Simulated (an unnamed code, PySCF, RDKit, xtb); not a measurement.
# CSeSO: a search for the lowest isomer, part 2 of 2

Only the formula CSeSO is given. Aim: find the structure of lowest free energy at 298.15 K, then its properties.

xtb, the unnamed code and PySCF; isolated molecules. The steps go on from the part before.

**13. Frequencies after a tight-binding relaxation (GFN2-xTB)**

File start.xyz:

```xyz
4
c678a
C     -0.111026     0.780008     1.259320
O     -0.411616    -0.215069     0.695073
S      0.554698     2.376322     0.984941
Se    -0.095537     1.544811     3.078400
```

Run with:

```console
xtb start.xyz --gfn 2 --ohess tight
```

What it wrote (excerpt; [...] marks lines left out):

```text
* xtb version 6.7.1
[...]
          :  # basis functions                  28          :
[...]
          :  # electrons                        22          :
[...]
          :  Hamiltonian                  GFN2-xTB          :
[...]
          :  net charge                          0          :
          :  unpaired electrons                  0          :
[...]
   *** convergence criteria satisfied after 12 iterations ***
[...]
   *** GEOMETRY OPTIMIZATION CONVERGED AFTER 11 ITERATIONS ***
[...]
   *** convergence criteria satisfied after 3 iterations ***
[...]
         ::                     SUMMARY                     ::
         :::::::::::::::::::::::::::::::::::::::::::::::::::::
         :: total energy             -12.621848425415 Eh    ::
         :: gradient norm              0.000025795314 Eh/a0 ::
         :: HOMO-LUMO gap              2.038567817201 eV    ::
         ::.................................................::
         :: SCC energy               -12.695735480693 Eh    ::
         :: -> isotropic ES            0.019202851649 Eh    ::
         :: -> anisotropic ES          0.002047081987 Eh    ::
         :: -> anisotropic XC          0.003300414963 Eh    ::
         :: -> dispersion             -0.003201760556 Eh    ::
         :: repulsion energy           0.073887055278 Eh    ::
         :: add. restraining           0.000000000000 Eh    ::
         :: total charge              -0.000000000000 e     ::
         :::::::::::::::::::::::::::::::::::::::::::::::::::::
[...]
        11        2.0000           -0.4021308             -10.9425 (HOMO)
        12                         -0.3272148              -8.9040 (LUMO)
[...]
     #   Z          covCN         q      C6AA      α(0)
     1   6 C        2.804     0.277    22.319     7.740
     2   8 O        0.863    -0.266    19.178     5.872
     3  16 S        1.939    -0.014   141.620    20.029
     4  34 Se       1.937     0.003   235.617    26.747
[...]
molecular dipole:
                 x           y           z       tot (Debye)
 q only:        0.136       0.463       0.289
   full:        0.075       0.252       0.150       0.769
molecular quadrupole (traceless):
[...]
          | TOTAL ENERGY              -12.621848425416 Eh   |
          | TOTAL ENTHALPY            -12.607104043157 Eh   |
          | TOTAL FREE ENERGY         -12.640983461616 Eh   |
          | GRADIENT NORM               0.000025881035 Eh/α |
[...]
```

**14. Electronic excitations (TD-B3LYP/def2-SVPD)**

An in-house driver calls PySCF's response routines at TD-B3LYP/def2-SVPD; it has no typed input.

What it wrote:

```text
coarse grid: 24008 points
cycle   1  E = -2912.4936211696  dE = -2.275e-01  |g| = 7.603e-01  |ddm| = 2.867e+00
cycle   2  E = -2911.6444205099  dE =  8.492e-01  |g| = 2.157e+00  |ddm| = 2.016e+00
cycle   3  E = -2912.6019621449  dE = -9.575e-01  |g| = 1.389e-01  |ddm| = 1.649e+00
cycle   4  E = -2912.6015894636  dE =  3.727e-04  |g| = 1.475e-01  |ddm| = 3.750e-01
cycle   5  E = -2912.6081602535  dE = -6.571e-03  |g| = 2.456e-02  |ddm| = 2.019e-01
cycle   6  E = -2912.6082190408  dE = -5.879e-05  |g| = 1.289e-02  |ddm| = 4.055e-02
cycle   7  E = -2912.6082729293  dE = -5.389e-05  |g| = 3.642e-03  |ddm| = 2.625e-02
cycle   8  E = -2912.6082778066  dE = -4.877e-06  |g| = 4.117e-04  |ddm| = 6.240e-03
final grid: 47240 points
cycle   9  E = -2912.6082822637  dE =  2.867e-08  |g| = 6.156e-04  |ddm| = 1.505e-03
cycle  10  E = -2912.6082819832  dE =  2.805e-07  |g| = 1.255e-03  |ddm| = 1.924e-03
cycle  11  E = -2912.6082823547  dE = -3.715e-07  |g| = 1.487e-04  |ddm| = 1.326e-03
cycle  12  E = -2912.6082823591  dE = -4.470e-09  |g| = 4.063e-05  |ddm| = 1.887e-04
cycle  13  E = -2912.6082823596  dE = -4.866e-10  |g| = 7.894e-06  |ddm| = 6.633e-05
converged SCF energy = -2912.6082823596

Static polarisability (au): isotropic 62.520, principal 44.797 63.732 79.032

Singlet excitations
state   eV       nm        f      main configurations
  1   1.9142    647.7   0.00122   H->L 1.00
  2   3.2237    384.6   0.00311   H-1->L 0.98
  3   4.1144    301.3   0.00034   H-2->L 0.73, H->L+2 0.26
  4   4.1215    300.8   0.00712   H->L+1 0.94
  5   4.2484    291.8   0.00022   H->L+2 0.73, H-2->L 0.26
  6   4.7427    261.4   0.00002   H-1->L+1 0.98
  7   5.3676    231.0   0.00435   H-1->L+2 0.67, H-3->L 0.29
  8   6.2081    199.7   0.00986   H->L+3 0.99

Triplet excitations (Tamm-Dancoff, eV): 1.3149 2.6812 3.6918
```

The roots found:

```csv
excited state,energy (eV),strength
1,1.914,0.0012
2,3.224,0.0031
3,4.114,0.0003
4,4.122,0.0071
5,4.248,0.0002
6,4.743,0.0000
7,5.368,0.0043
8,6.208,0.0099
```

**15. NMR shieldings (GIAO PBE0/pcSseg-1)**

An in-house driver calls PySCF's response routines at GIAO PBE0/pcSseg-1; it has no typed input.

What it wrote:

```text
coarse grid: 24008 points
cycle   1  E = -2912.0977823965  dE = -3.200e-01  |g| = 9.994e-01  |ddm| = 2.468e+00
cycle   2  E = -2911.4282312155  dE =  6.696e-01  |g| = 2.029e+00  |ddm| = 1.674e+00
cycle   3  E = -2912.1971182886  dE = -7.689e-01  |g| = 3.419e-01  |ddm| = 1.492e+00
cycle   4  E = -2912.2168483807  dE = -1.973e-02  |g| = 1.104e-01  |ddm| = 3.345e-01
cycle   5  E = -2912.2190884833  dE = -2.240e-03  |g| = 5.555e-02  |ddm| = 1.435e-01
cycle   6  E = -2912.2198845586  dE = -7.961e-04  |g| = 8.083e-03  |ddm| = 5.524e-02
cycle   7  E = -2912.2198932008  dE = -8.642e-06  |g| = 4.059e-03  |ddm| = 1.258e-02
cycle   8  E = -2912.2198983565  dE = -5.156e-06  |g| = 9.721e-04  |ddm| = 6.068e-03
final grid: 47240 points
cycle   9  E = -2912.2199120128  dE =  7.573e-07  |g| = 1.869e-03  |ddm| = 3.572e-03
cycle  10  E = -2912.2199079631  dE =  4.050e-06  |g| = 4.056e-03  |ddm| = 7.167e-03
cycle  11  E = -2912.2199131327  dE = -5.170e-06  |g| = 2.287e-04  |ddm| = 4.938e-03
cycle  12  E = -2912.2199131386  dE = -5.924e-09  |g| = 3.028e-05  |ddm| = 1.779e-04
cycle  13  E = -2912.2199131389  dE = -2.638e-10  |g| = 2.065e-05  |ddm| = 5.785e-05
converged SCF energy = -2912.2199131389

GIAO shielding tensors (ppm)
atom      isotropic    diamagn.    paramagn.     s11        s22        s33       span
  0 C        2.843     246.766    -243.923   -120.423     36.166     92.785    213.208
  1 O     -168.600     399.590    -568.190   -429.853   -365.933    289.986    719.840
  2 S      661.647    1052.859    -391.212   -113.636    933.396   1165.181   1278.818
  3 Se    1016.389    3001.393   -1985.003  -1308.751   1612.629   2745.289   4054.040
```

Isotropic shieldings, averaged over atoms that the bond graph makes equivalent (absolute, not shifts; non-relativistic, which misses 10 ppm and more beside bromine and heavier atoms):

```csv
atoms,shielding (ppm)
C1,2.8
O2,-168.6
S3,661.6
Se4,1016.4
```

**16. The cation at the same geometry (PBE0/def2-TZVPD)**

File input.yaml:

```yaml
crystal:
  periodic: [false, false, false]
  atoms:
    - {symbol: C, position_ang: [-0.111026, 0.780008, 1.259320]}
    - {symbol: O, position_ang: [-0.411616, -0.215069, 0.695073]}
    - {symbol: S, position_ang: [0.554698, 2.376322, 0.984941]}
    - {symbol: Se, position_ang: [-0.095537, 1.544811, 3.078400]}
basis:
  gaussian:
    orbitals: def2-TZVPD
total_charge: 1
hamiltonian:
  xc: pbe0
magnetization:
  spin_polarized: true
  initial_magnetization: 1
```

Run with:

```console
dft run input.yaml --threads 1 --pin off --max-ram 2610MiB --events-out events.jsonl --progress --plain --runs-dir runs
```

What it wrote:

```text
Warning: RAYON_NUM_THREADS=1 ignored (pool sized by the plan → 1); use --threads N
[... 2 set-up lines as earlier in the session ...]
  parameter a = 0.25
  parameter kappa = 0.804
  parameter beta = 0.06672455060314922
  exchange = (1 - a)*pbe_x(kappa = kappa, mu = beta*pi^2/3) + a*exact_x
  correlation = pbe_c(beta = beta)
1126 factors; their error is unknown
mean field evaluation 1: about -79224.8000 eV, gradient 6.8e1 eV
mean field evaluation 2: about -78942.8753 eV, gradient 1.8e2 eV
mean field evaluation 4: about -79236.0807 eV, gradient 4.6e1 eV
mean field evaluation 8: about -79245.5237 eV, gradient 3.6e-1 eV
mean field evaluation 16: about -79245.8523 eV, gradient 3.0e-3 eV
mean field -79245.85227607 eV, -2912.2313563775 hartree, gradient 3.3e-5 eV, S^2 0.763535; 1 other end points of the search recorded, 0 dependent functions left out
reference -79245.85230550 eV, -2912.2313574592 hartree; 32, 31 occupied and 148, 149 virtual orbitals, 1126 factors
Total energy: -79245.85230550 eV, -2912.2313574592 hartree
```

Wall time 37 s (1 thread of Intel Xeon at 2.50GHz (Skylake/Cascade Lake), shared host); peak memory 0.56 GiB.

Difference from the parent: 9.23 eV.

**17. The anion at the same geometry (PBE0/def2-TZVPD)**

Changes to input.yaml since step 16:

```diff
@@ -10,5 +10,3 @@
     orbitals: def2-TZVPD
-total_charge: 1
-hamiltonian:
-  xc: pbe0
+total_charge: -1
 magnetization:
@@ -16 +14,5 @@
   initial_magnetization: 1
+hamiltonian:
+  xc: {name: PBE0}
+scf:
+  lower_state_search: off
```

Run with:

```console
dft run input.yaml --threads 1 --pin off --max-ram 2610MiB --events-out events.jsonl --progress --plain --runs-dir runs
```

What it wrote (excerpt; [...] marks lines left out):

```text
Warning: RAYON_NUM_THREADS=1 ignored (pool sized by the plan → 1); use --threads N
[... 2 set-up lines as earlier in the session ...]
[...]
1126 factors; their error is unknown
[...]
mean field -79256.53479043 eV, -2912.6239315395 hartree, gradient 6.5e-6 eV, S^2 0.754564; 0 other end points of the search recorded, 0 dependent functions left out
reference -79256.53482947 eV, -2912.6239329744 hartree; 33, 32 occupied and 147, 148 virtual orbitals, 1126 factors
Total energy: -79256.53482947 eV, -2912.6239329744 hartree
Checks for a lower state left out: stability, starts, cluster_reference, orbital_swaps, neighbouring_geometries, increment
```

Wall time 21 s (1 thread of Intel Xeon at 2.50GHz (Skylake/Cascade Lake), shared host); peak memory 0.5 GiB.

Parent less the species with the added electron: 1.45 eV.

**18. The triplet at the same geometry (PBE0/def2-TZVPD)**

Changes to input.yaml since step 17:

```diff
@@ -10,9 +10,6 @@
     orbitals: def2-TZVPD
-total_charge: -1
 magnetization:
   spin_polarized: true
-  initial_magnetization: 1
+  initial_magnetization: 2
 hamiltonian:
   xc: {name: PBE0}
-scf:
-  lower_state_search: off
```

Run with:

```console
dft run input.yaml --threads 1 --pin off --max-ram 2610MiB --events-out events.jsonl --progress --plain --runs-dir runs
```

What it wrote (excerpt; [...] marks lines left out):

```text
Warning: RAYON_NUM_THREADS=1 ignored (pool sized by the plan → 1); use --threads N
[... 7 set-up lines as earlier in the session ...]
1126 factors; their error is unknown
mean field evaluation 1: about -79248.3229 eV, gradient 3.6e1 eV
mean field evaluation 2: about -79204.1103 eV, gradient 9.8e1 eV
mean field evaluation 4: about -79252.9593 eV, gradient 9.1e0 eV
mean field evaluation 8: about -79253.3430 eV, gradient 1.7e-1 eV
mean field evaluation 16: about -79253.6699 eV, gradient 2.3e-3 eV
mean field -79253.66987696 eV, -2912.5186479115 hartree, gradient 7.2e-5 eV, S^2 2.019894; 1 other end points of the search recorded, 0 dependent functions left out
reference -79253.66992510 eV, -2912.5186496803 hartree; 33, 31 occupied and 147, 149 virtual orbitals, 1126 factors
Total energy: -79253.66992510 eV, -2912.5186496803 hartree
```

Wall time 34 s (1 thread of Intel Xeon at 2.50GHz (Skylake/Cascade Lake), shared host); peak memory 0.56 GiB.

It lies 1.41 eV above the singlet.

**19. Stability of the closed-shell solution (PBE0/def2-SVP)**

File calc.py:

```python
from pyscf import gto, dft

mol = gto.M(
    atom=[
    ('C', (-0.111026, 0.780008, 1.259320)),
    ('O', (-0.411616, -0.215069, 0.695073)),
    ('S', (0.554698, 2.376322, 0.984941)),
    ('Se', (-0.095537, 1.544811, 3.078400)),
],
    charge=0,
    basis='def2-svp',
    verbose=3,
    max_memory=1860,
)

ks = dft.RKS(mol, xc='pbe0')
ks = ks.density_fit(auxbasis='def2-universal-jkfit')
ks.max_cycle = 100
ks.grids.level = 3
ks.kernel()
if not ks.converged:
    ks = ks.newton().run(ks.mo_coeff, ks.mo_occ)

etot = ks.e_tot
print('E(%s) = %.9f' % ('PBE0', etot))
mo_i, mo_e, stable_i, stable_e = ks.stability(internal=True, external=True, return_status=True)
print('stable: internal', stable_i, 'external', stable_e)
```

Run with:

```console
OMP_NUM_THREADS=1 python calc.py
```

What it wrote:

```text
converged SCF energy = -2912.00046231194
E(PBE0) = -2912.000462312
<class 'pyscf.df.df_jk.DFRKS'> wavefunction is stable in the internal stability analysis
<class 'pyscf.df.df_jk.DFRKS'> wavefunction is stable in the real -> complex stability analysis
<class 'pyscf.df.df_jk.DFRKS'> wavefunction is stable in the RHF/RKS -> UHF/UKS stability analysis
stable: internal True external True
```

**20. Results**

What follows sums up all 2 parts.

| quantity | value |
| --- | --- |
| lowest structure found | O=C1S[Se]1, singlet, Cs |
| next finalist | [O][C][Se][S] ‡, singlet, 17.5 kcal/mol higher in G |
| share at equilibrium, among the finalists | 100.0 % |
| funnel | 15 starts, 12 minima at GFN2-xTB, 6 screening runs, 3 relaxed, 2 ranked |
| harmonic wavenumbers, lowest and highest (B3LYP/6-31G*) | 283 and 1920 cm⁻¹ |
| rotational constants, same geometry | 0.1951, 0.1054, 0.06845 cm⁻¹ |
| dipole moment (PBE0/def2-TZVPD) | 1.64 D |
| HOMO energy (PBE0/def2-TZVPD) | -7.05 eV |
| LUMO energy (PBE0/def2-TZVPD) | -3.39 eV |
| HOMO–LUMO gap (PBE0/def2-TZVPD) | 3.66 eV |
| lowest excitation (TD-B3LYP/def2-SVPD) | 1.91 eV (f = 0.001) |
| lowest triplet excitation, same level, Tamm-Dancoff | 1.31 eV |
| vertical ionisation energy | 9.23 eV |
| vertical electron affinity | 1.45 eV |
| vertical triplet less singlet | +1.41 eV |

**Reading.** The search ends on `O=C1S[Se]1`. The margin of 17.5 kcal/mol over the next finalist is beyond the usual error of the last level; it says nothing of structures that weren't ranked. GFN2-xTB, HF/STO-3G, r2SCAN-D4/def2-SVP, B3LYP/6-31G*, HF/def2-TZVPP and MP2/def2-TZVPP already put its bonding pattern lowest among the structures in one piece. A large T1 diagnostic among the finalists warns that one reference determinant may not suffice. It concerns: the finalist [O][C][Se][S] ‡ (singlet). Lowest found is not proven lowest: the search is finite, and each finalist counts with one conformer.

‡ marks the bonded skeleton alone, with all bonds drawn single: no Lewis structure was assigned that passes a check against the bond lengths.
